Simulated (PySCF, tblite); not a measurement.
# C₇H₁₆BP: geometry, infrared bands and NMR shifts

What infrared bands and NMR shifts should C₇H₁₆BP (`CB(C)P1CCC[C@H]1C`) show?

Computed with tblite 0.8.0 and PySCF 2.14.0, with density-fitted response routines of our own, on a single molecule in the gas phase. Atoms count from 0, in the outputs and in this text.

**1. Starting geometry**

25 atoms, charge 0, multiplicity 1; geometry from: force field or distance geometry start.

Bonds of the start (Å): C0–B1 1.60, B1–C2 1.61, B1–P3 1.91, P3–C4 1.88, C4–C5 1.54, C5–C6 1.51, C6–C7 1.53, C7–C8 1.50, C7–P3 1.86, C0–H9 1.11, C0–H10 1.13, C0–H11 1.10, C2–H12 1.09, C2–H13 1.10, C2–H14 1.10, C4–H15 1.11, C4–H16 1.10, C5–H17 1.10, C5–H18 1.10, C6–H19 1.13, C6–H20 1.09, C7–H21 1.10, C8–H22 1.12, C8–H23 1.10, C8–H24 1.11.

**2. Relaxing the molecule with GFN2-xTB**

What the job is given:

```
{"job": {"kind": "relax", "xc": "GFN2-xTB", "basis": "xTB"}, "charge": 0, "multiplicity": 1}
C      2.709500     1.183500     0.516700
B      1.801000    -0.080400     0.143000
C      2.623300    -1.453800    -0.008000
P      0.002200    -0.043600     0.782600
C     -0.858400    -1.705500     0.660500
C     -1.838800    -1.395600    -0.480100
C     -2.341100     0.006900    -0.260100
C     -1.121900     0.928800    -0.335500
C     -1.402200     2.285700     0.229500
H      3.498400     0.826500     1.204700
H      2.083600     1.957600     1.042200
H      3.083100     1.602500    -0.423600
H      3.257800    -1.359200    -0.890800
H      3.255900    -1.573600     0.887700
H      1.902900    -2.284400    -0.117300
H     -1.461900    -1.918700     1.568600
H     -0.178800    -2.510700     0.360000
H     -1.357700    -1.557200    -1.455100
H     -2.684400    -2.078200    -0.336800
H     -2.657800     0.055000     0.821200
H     -3.158000     0.311000    -0.922600
H     -0.735800     0.979700    -1.367200
H     -0.659500     3.043600    -0.130900
H     -1.338300     2.190900     1.327700
H     -2.434100     2.613000    -0.028700
```

Started as:

```
OMP_NUM_THREADS=1 python probes_run.py task.json out
```

This one command runs all jobs of the session in turn.

Log:

```text
step      E/eV     max force
  0    -730.69887    1.960
  1    -730.94279    1.024
  2    -731.11106    0.678
  3    -731.17787    0.630
  4    -731.22344    0.518
  5    -731.25248    0.300
  6    -731.28160    0.384
  7    -731.30329    0.365
  8    -731.32047    0.360
  9    -731.33440    0.249
 10    -731.34918    0.317
 11    -731.36391    0.367
 12    -731.37707    0.262
 13    -731.38816    0.262
 14    -731.39759    0.278
 15    -731.40583    0.269
 16    -731.41270    0.194
 17    -731.41809    0.131
 18    -731.42317    0.132
 19    -731.42863    0.227
 20    -731.43430    0.226
 21    -731.44016    0.181
 22    -731.44643    0.167
 23    -731.45344    0.186
 24    -731.46156    0.237
 25    -731.47027    0.227
 26    -731.47775    0.166
 27    -731.48300    0.167
 28    -731.48680    0.161
 29    -731.49027    0.140
 30    -731.49411    0.145
 31    -731.49822    0.164
 32    -731.50220    0.138
 33    -731.50599    0.146
 34    -731.50955    0.180
 35    -731.51288    0.141
 36    -731.51590    0.142
 37    -731.51854    0.182
 38    -731.52115    0.193
 39    -731.52441    0.151
 40    -731.52904    0.162
 41    -731.53316    0.203
 42    -731.53908    0.209
 43    -731.54436    0.152
 44    -731.54858    0.132
 45    -731.55132    0.120
 46    -731.55330    0.155
 47    -731.55588    0.126
 48    -731.55934    0.104
 49    -731.56128    0.098
 50    -731.56270    0.061
 51    -731.56365    0.058
 52    -731.56458    0.060
 53    -731.56539    0.060
 54    -731.56624    0.054
 55    -731.56729    0.090
 56    -731.56887    0.123
 57    -731.57120    0.135
 58    -731.57401    0.129
 59    -731.57665    0.109
 60    -731.57884    0.100
 61    -731.58068    0.116
 62    -731.58278    0.141
 63    -731.58525    0.124
 64    -731.58787    0.098
 65    -731.58903    0.091
 66    -731.59069    0.067
 67    -731.59197    0.064
 68    -731.59348    0.078
 69    -731.59507    0.095
 70    -731.59690    0.094
 71    -731.59858    0.096
 72    -731.60082    0.104
 73    -731.60358    0.101
 74    -731.60726    0.109
 75    -731.60973    0.112
 76    -731.61221    0.146
 77    -731.61438    0.124
 78    -731.61660    0.099
 79    -731.61876    0.100
 80    -731.62059    0.105
 81    -731.62266    0.112
 82    -731.62564    0.115
 83    -731.62943    0.128
 84    -731.63275    0.127
 85    -731.63572    0.134
 86    -731.63835    0.125
 87    -731.64062    0.114
 88    -731.64259    0.108
 89    -731.64436    0.075
 90    -731.64555    0.053
 91    -731.64625    0.051
 92    -731.64691    0.064
 93    -731.64757    0.052
 94    -731.64825    0.060
 95    -731.64881    0.050
 96    -731.64918    0.036
 97    -731.64945    0.031
 98    -731.64973    0.029
 99    -731.65003    0.032
100    -731.65032    0.031
101    -731.65055    0.031
102    -731.65072    0.031
103    -731.65085    0.024
104    -731.65095    0.019
105    -731.65103    0.019
106    -731.65110    0.021
107    -731.65114    0.017
108    -731.65118    0.013
109    -731.65122    0.015
110    -731.65126    0.013
111    -731.65132    0.014
112    -731.65138    0.016
113    -731.65144    0.016
114    -731.65150    0.014
115    -731.65157    0.017
116    -731.65165    0.019
117    -731.65172    0.017
118    -731.65178    0.015
119    -731.65184    0.016
120    -731.65188    0.016
121    -731.65192    0.013
122    -731.65197    0.014
123    -731.65200    0.011
124    -731.65203    0.011
125    -731.65204    0.007
```

The steps of the relaxation: (not every step is listed)

```
step  energy from step 0 (eV)  largest force (eV/Å)
   0                   0.0000                1.9605
   1                  -0.2439                1.0243
   2                  -0.4122                0.6780
   3                  -0.4790                0.6302
   4                  -0.5246                0.5178
   5                  -0.5536                0.2998
   6                  -0.5827                0.3843
   7                  -0.6044                0.3650
   8                  -0.6216                0.3597
  19                  -0.7298                0.2268
  30                  -0.7952                0.1453
  41                  -0.8343                0.2035
  52                  -0.8657                0.0602
  63                  -0.8864                0.1241
  74                  -0.9084                0.1092
  85                  -0.9368                0.1337
  96                  -0.9503                0.0359
 107                  -0.9523                0.0175
 118                  -0.9529                0.0146
 120                  -0.9530                0.0158
 121                  -0.9530                0.0134
 122                  -0.9531                0.0140
 123                  -0.9531                0.0110
 124                  -0.9532                0.0114
 125                  -0.9532                0.0071
```

Close pairs (by a distance rule), those that changed most:

```
  bond  before (Å)  after (Å)  change (Å)
 P3–C7       1.860      1.898      +0.038
C0–H10       1.126      1.089      -0.037
C6–H19       1.128      1.092      -0.035
C8–H22       1.121      1.088      -0.033
 B1–C2       1.608      1.580      -0.028
 C7–C8       1.496      1.524      +0.027
C8–H24       1.113      1.090      -0.023
 C0–B1       1.601      1.578      -0.023
```

The next job starts from the end point, and lists it.

**3. Infrared spectrum with GFN2-xTB**

What the job is given:

```
{"job": {"kind": "ir", "xc": "GFN2-xTB", "basis": "xTB"}, "charge": 0, "multiplicity": 1}
C      2.418895     1.118796    -0.265210
B      1.711908    -0.182745     0.278727
C      2.467377    -1.567698     0.195744
P      0.091078    -0.036131     1.243467
C     -0.826552    -1.603910     0.800036
C     -1.490644    -1.325082    -0.542160
C     -2.085434     0.073812    -0.427673
C     -0.989040     1.010163     0.086263
C     -1.551628     2.234218     0.798243
H      3.366293     1.274366     0.251638
H      1.835554     2.031041    -0.152855
H      2.672668     1.014558    -1.320211
H      3.496581    -1.482386    -0.147101
H      2.479343    -2.069585     1.163388
H      1.959756    -2.249721    -0.488015
H     -1.584470    -1.793570     1.564344
H     -0.150369    -2.457192     0.777195
H     -0.741907    -1.339713    -1.338553
H     -2.256441    -2.068184    -0.773905
H     -2.907917     0.052056     0.291056
H     -2.477730     0.424494    -1.384119
H     -0.373377     1.345547    -0.754582
H     -0.745802     2.882630     1.136016
H     -2.133735     1.934455     1.667327
H     -2.195343     2.803926     0.128767
```

Log:

```text
mode    cm-1     km/mol
  1      30.1      0.84
  2      52.6      0.16
  3      57.7      0.07
  4      94.6      3.20
  5     127.0      1.74
  6     157.0      0.77
  7     217.9      0.11
  8     238.4      0.04
  9     255.8      1.09
 10     281.4      0.06
 11     304.4      0.71
 12     344.4      2.26
 13     406.9      1.26
 14     421.9      8.24
 15     513.4      1.74
 16     532.6      4.50
 17     647.8      7.88
 18     700.2     15.67
 19     727.1      0.46
 20     818.2      9.10
 21     823.3      8.98
 22     858.1     68.15
 23     862.1     15.91
 24     873.3     28.37
 25     925.1      1.19
 26     967.5      4.66
 27     981.2      1.41
 28    1014.0      0.19
 29    1054.6      5.74
 30    1067.0    199.08
 31    1077.0      4.02
 32    1105.4      8.24
 33    1125.9     76.55
 34    1133.2     16.90
 35    1169.3      2.28
 36    1202.7      3.53
 37    1246.9     14.67
 38    1255.1     10.09
 39    1282.3      0.86
 40    1319.1      0.49
 41    1333.9      1.72
 42    1384.4     34.44
 43    1390.0     12.76
 44    1410.1      2.23
 45    1456.4      0.42
 46    1481.7      0.33
 47    1486.4      2.16
 48    1490.5      0.14
 49    1490.8      0.36
 50    1494.1      3.12
 51    1496.7      1.25
 52    1497.2      1.49
 53    1500.7      1.72
 54    2917.4     11.99
 55    2948.3      4.26
 56    2956.8     25.34
 57    2968.4     52.34
 58    2971.7     71.74
 59    2979.6     63.78
 60    2986.0     15.99
 61    2992.5     35.70
 62    2996.6     16.94
 63    3005.5      4.93
 64    3005.9     76.86
 65    3008.4     39.21
 66    3022.1     12.35
 67    3023.8     37.86
 68    3026.2     49.84
 69    3030.2     18.96
```

Which atoms move in the most intense modes:

```
cm⁻¹  km/mol                         atoms
 858    68.2    H9 19 %, B1 16 %, H13 11 %
1067   199.1             B1 48 %, H12 13 %
1126    76.5                       B1 52 %
2968    52.3            H18 49 %, H20 33 %
2972    71.7  H19 34 %, H17 33 %, H18 18 %
2980    63.8  H20 48 %, H19 34 %, H18 12 %
3006    76.9                      H24 79 %
3026    49.8                      H12 85 %
```

**4. Chemical shifts: PBE0/pcSseg-1**

Same as in step 3 but for these lines:

```diff
@@ -1,2 +1,2 @@
-{"job": {"kind": "ir", "xc": "GFN2-xTB", "basis": "xTB"}, "charge": 0, "multiplicity": 1}
+{"job": {"kind": "nmr", "xc": "PBE0", "basis": "pcSseg-1"}, "charge": 0, "multiplicity": 1}
 C      2.418895     1.118796    -0.265210
```

Method: GIAO PBE0/pcSseg-1 NMR shielding, non-relativistic, gas phase.

Log:

```text
coarse grid: 20232 points
cycle   1  E = -641.9082211747  dE =  8.078e-01  |g| = 5.467e-01  |ddm| = 4.347e+00
cycle   2  E = -641.8925346738  dE =  1.569e-02  |g| = 6.074e-01  |ddm| = 1.046e+00
cycle   3  E = -641.9896080583  dE = -9.707e-02  |g| = 5.266e-02  |ddm| = 5.793e-01
cycle   4  E = -641.9901853393  dE = -5.773e-04  |g| = 2.832e-02  |ddm| = 1.073e-01
cycle   5  E = -641.9903923661  dE = -2.070e-04  |g| = 4.545e-03  |ddm| = 3.377e-02
cycle   6  E = -641.9903968677  dE = -4.502e-06  |g| = 1.816e-03  |ddm| = 6.589e-03
final grid: 187544 points
cycle   7  E = -642.0428903350  dE = -6.475e-05  |g| = 1.124e-02  |ddm| = 4.951e-02
cycle   8  E = -642.0428741060  dE =  1.623e-05  |g| = 1.369e-02  |ddm| = 2.314e-02
cycle   9  E = -642.0429239346  dE = -4.983e-05  |g| = 8.573e-04  |ddm| = 1.394e-02
cycle  10  E = -642.0429241352  dE = -2.006e-07  |g| = 2.348e-04  |ddm| = 1.546e-03
cycle  11  E = -642.0429241490  dE = -1.375e-08  |g| = 5.103e-05  |ddm| = 2.752e-04
cycle  12  E = -642.0429241497  dE = -6.744e-10  |g| = 1.326e-05  |ddm| = 7.962e-05
converged SCF energy = -642.0429241497

GIAO shielding tensors (ppm)
atom      isotropic    diamagn.    paramagn.     s11        s22        s33       span
  0 C      170.939     253.109     -82.170    150.062    179.684    183.069     33.007
  1 B        2.523     192.171    -189.648    -79.677    -33.116    120.363    200.040
  2 C      174.054     252.978     -78.924    154.215    179.993    187.955     33.740
  3 P      340.440     970.185    -629.745    286.578    327.443    407.300    120.722
  4 C      158.551     255.241     -96.690    138.222    158.487    178.945     40.722
  5 C      149.522     249.612    -100.090    129.534    150.959    168.073     38.540
  6 C      145.199     249.750    -104.551    119.041    152.644    163.912     44.871
  7 C      150.182     251.750    -101.568    117.320    158.684    174.543     57.223
  8 C      160.180     245.714     -85.534    147.025    151.322    182.193     35.168
  9 H       30.748      29.414       1.333     26.606     28.516     37.121     10.515
 10 H       30.221      33.389      -3.168     25.375     31.522     33.766      8.391
 11 H       30.816      31.135      -0.319     27.384     28.926     36.138      8.754
 12 H       30.632      29.786       0.845     26.370     29.271     36.253      9.883
 13 H       30.484      30.749      -0.265     25.636     30.419     35.396      9.760
 14 H       30.880      32.032      -1.151     25.985     31.505     35.151      9.167
 15 H       29.978      32.640      -2.662     25.618     26.917     37.399     11.780
 16 H       29.586      33.487      -3.901     24.802     27.556     36.401     11.599
 17 H       30.788      32.940      -2.152     26.881     29.017     36.466      9.585
 18 H       29.711      30.361      -0.650     24.088     26.833     38.212     14.124
 19 H       30.800      32.995      -2.195     25.944     29.708     36.749     10.805
 20 H       29.542      31.596      -2.054     24.808     27.461     36.357     11.549
 21 H       29.100      35.229      -6.128     25.318     28.181     33.802      8.484
 22 H       29.963      30.063      -0.100     24.783     28.329     36.778     11.995
 23 H       30.589      30.497       0.092     26.646     28.976     36.146      9.501
 24 H       30.134      29.128       1.006     25.291     27.282     37.830     12.539
```

It took 2.8 min on 1 thread, shared host.

The references, computed at this level on geometries of the same kind, shield at (ppm): ¹H TMS 31.72, ¹³C TMS 186.9, ³¹P H3PO4 318.4, ¹¹B BF3·OEt2 100.1. Their shielding less the atom's gives the shift. The references are single molecules in the gas phase. Atoms listed in one row are averaged.

```
                      atoms                                        environment  σ (ppm)  δ (ppm)  δ scaled to CDCl3
                         C6                                  sp3 CH2 in a ring    145.2     41.7               38.8
                         C5                                  sp3 CH2 in a ring    149.5     37.4               34.6
                         C7                                 sp3 CH bonded to P    150.2     36.7               33.9
                         C4                                sp3 CH2 bonded to P    158.6     28.4               25.8
                         C8                                      methyl carbon    160.2     26.7               24.2
                     C0, C2                          methyl carbon bonded to B    172.5     14.4               12.2
                        H21                  hydrogen on an sp3 CH bonded to P    29.10     2.62               2.57
                        H20                   hydrogen on an sp3 CH2 in a ring    29.54     2.17               2.16
                        H16                 hydrogen on an sp3 CH2 bonded to P    29.59     2.13               2.11
                        H18                   hydrogen on an sp3 CH2 in a ring    29.71     2.01               2.00
                        H15                 hydrogen on an sp3 CH2 bonded to P    29.98     1.74               1.74
              H22, H23, H24                        hydrogen on a methyl carbon    30.23     1.49               1.51
H9, H10, H11, H12, H13, H14            hydrogen on a methyl carbon bonded to B    30.63     1.09               1.13
                        H17                   hydrogen on an sp3 CH2 in a ring    30.79     0.93               0.98
                        H19                   hydrogen on an sp3 CH2 in a ring    30.80     0.92               0.97
                         B1                             boron bonded to 2 C, P      2.5     97.5                  –
                         P3  phosphorus bonded to 2 C, B, in a 5-membered ring    340.4    -22.1                  –
```

The scaled column applies a straight-line fit of computed shieldings to shifts measured in CDCl3 (root-mean-square error 0.16 ppm for H, 1.9 ppm for C).

Charges from the same density, by scheme (e):

```
 atoms  Mulliken    IAO  Hirshfeld  ESP fit
C0, C2     -0.50  -0.57      -0.20    -0.80
    B1      0.30   0.11       0.14     0.78
    P3      0.17   0.34       0.08    -0.60
    C4     -0.42  -0.42      -0.11     0.12
    C5     -0.21  -0.25      -0.07    -0.22
    C6     -0.14  -0.25      -0.07    -0.04
    C7     -0.56  -0.25      -0.05     0.67
    C8     -0.18  -0.41      -0.13    -0.75
```

Mayer bond orders: C0–B1 1.06, B1–C2 1.04, B1–P3 1.07, P3–C4 0.98, C4–C5 1.02, C5–C6 1.03, C6–C7 0.98, C7–C8 1.03, C7–P3 0.94.

Ring of atoms P3, C4, C5, C6, C7: NICS(0) -7.5, NICS(1) -5.0, NICS(1)zz -2.9 ppm.

Orbitals, density, ELF and potential are computed afterwards from the orbital file.

Frontier orbitals at PBE0/pcSseg-1, with the share of their density that lies nearest to each atom:

```
orbital  energy (eV)           lies on
   HOMO        -6.33  P3 61 %; B1 14 %
   LUMO        -0.79  B1 52 %; P3 12 %
```

ELF in a plane through or near 7 of the atoms.

Ten even steps from ' ' (0.00) to '@' (1.00):
```
                                                        
                                                        
                                                        
              ..    --##%%::                            
            ==**==::%%@@@@##          ::++==            
          ..%%@@%%**@@@@@@%%      ..==@@@@@@++          
            **%%%%..--@@%%..  ::....**@@@@@@%%          
              ::====##**..  **%%**++==##@@@@--          
        ..::    --####++::  ++##::----                  
      ++@@@@%%==++++  --++::--++++%%**::                
      ##@@@@@@##**%%--==++--..::**%%==****==            
      ==@@@@%%******::..      ..++++::@@@@%%..          
        ..::==@@@@@@::    ..++++++%%++%%%%##..          
            ++@@@@@@      ..**==::++..  ....            
            ..**%%++    ....::++%%@@++                  
                              --%%@@%%..                
                              ..++##==                  
                                                        
                                                        
                                                        
```
The map spans 12.8 Å across and 10.6 Å up, centred on the molecule. Atoms in the plane (x, y in Å): C0 (-2.0, 1.8), C6 (2.0, -0.6), C7 (1.3, 0.6), H10 (-1.1, 2.5), H12 (-3.8, -0.3), H14 (-2.6, -1.5), H24 (3.0, 2.0).

On the surface of density 0.002 e/bohr³ the electrostatic potential runs from -1.15 V near P3 to 0.65 V near B1.

**5. Summary of results**

| quantity | value |
| --- | --- |
| strongest single infrared mode (GFN2-xTB) | 1067 cm⁻¹, 199 km/mol |
| zero-point energy (GFN2-xTB) | 135.8 kcal/mol |
| ¹³C shifts against TMS (PBE0/pcSseg-1) | 41.7, 37.4, 36.7, 28.4, 26.7, 14.4 ppm |
| ¹H shifts against TMS (PBE0/pcSseg-1) | 2.62, 2.17, 2.13, 2.01, 1.74, 1.49, 1.09, 0.93, 0.92 ppm |
| ¹¹B shifts against BF3·OEt2 (PBE0/pcSseg-1) | 97.5 ppm |
| ³¹P shifts against H3PO4 (PBE0/pcSseg-1) | -22.1 ppm |
| surface potential, least and greatest | -1.15 V and 0.65 V |

**Reading.** Over 125 steps the energy fell by 0.953 eV; of the bonded pairs, P3–C7 (with another pair as far) changed most, 1.860 to 1.898 Å. No mode is imaginary among the 69: a minimum at this level. The strongest single mode, at 1067 cm⁻¹, is spread over many atoms; the largest shares are those of B1, H12. Unscaled tight-binding wavenumbers are off by several per cent, some by more. Its intensities can rank the bands wrongly. At PBE0/pcSseg-1: Shielding is most anisotropic at B1 (span 200 ppm, paramagnetic term -190 ppm). By nearest atom (PBE0/pcSseg-1), the HOMO sits on P3 61 %; B1 14 % and the LUMO on B1 52 %; P3 12 %.
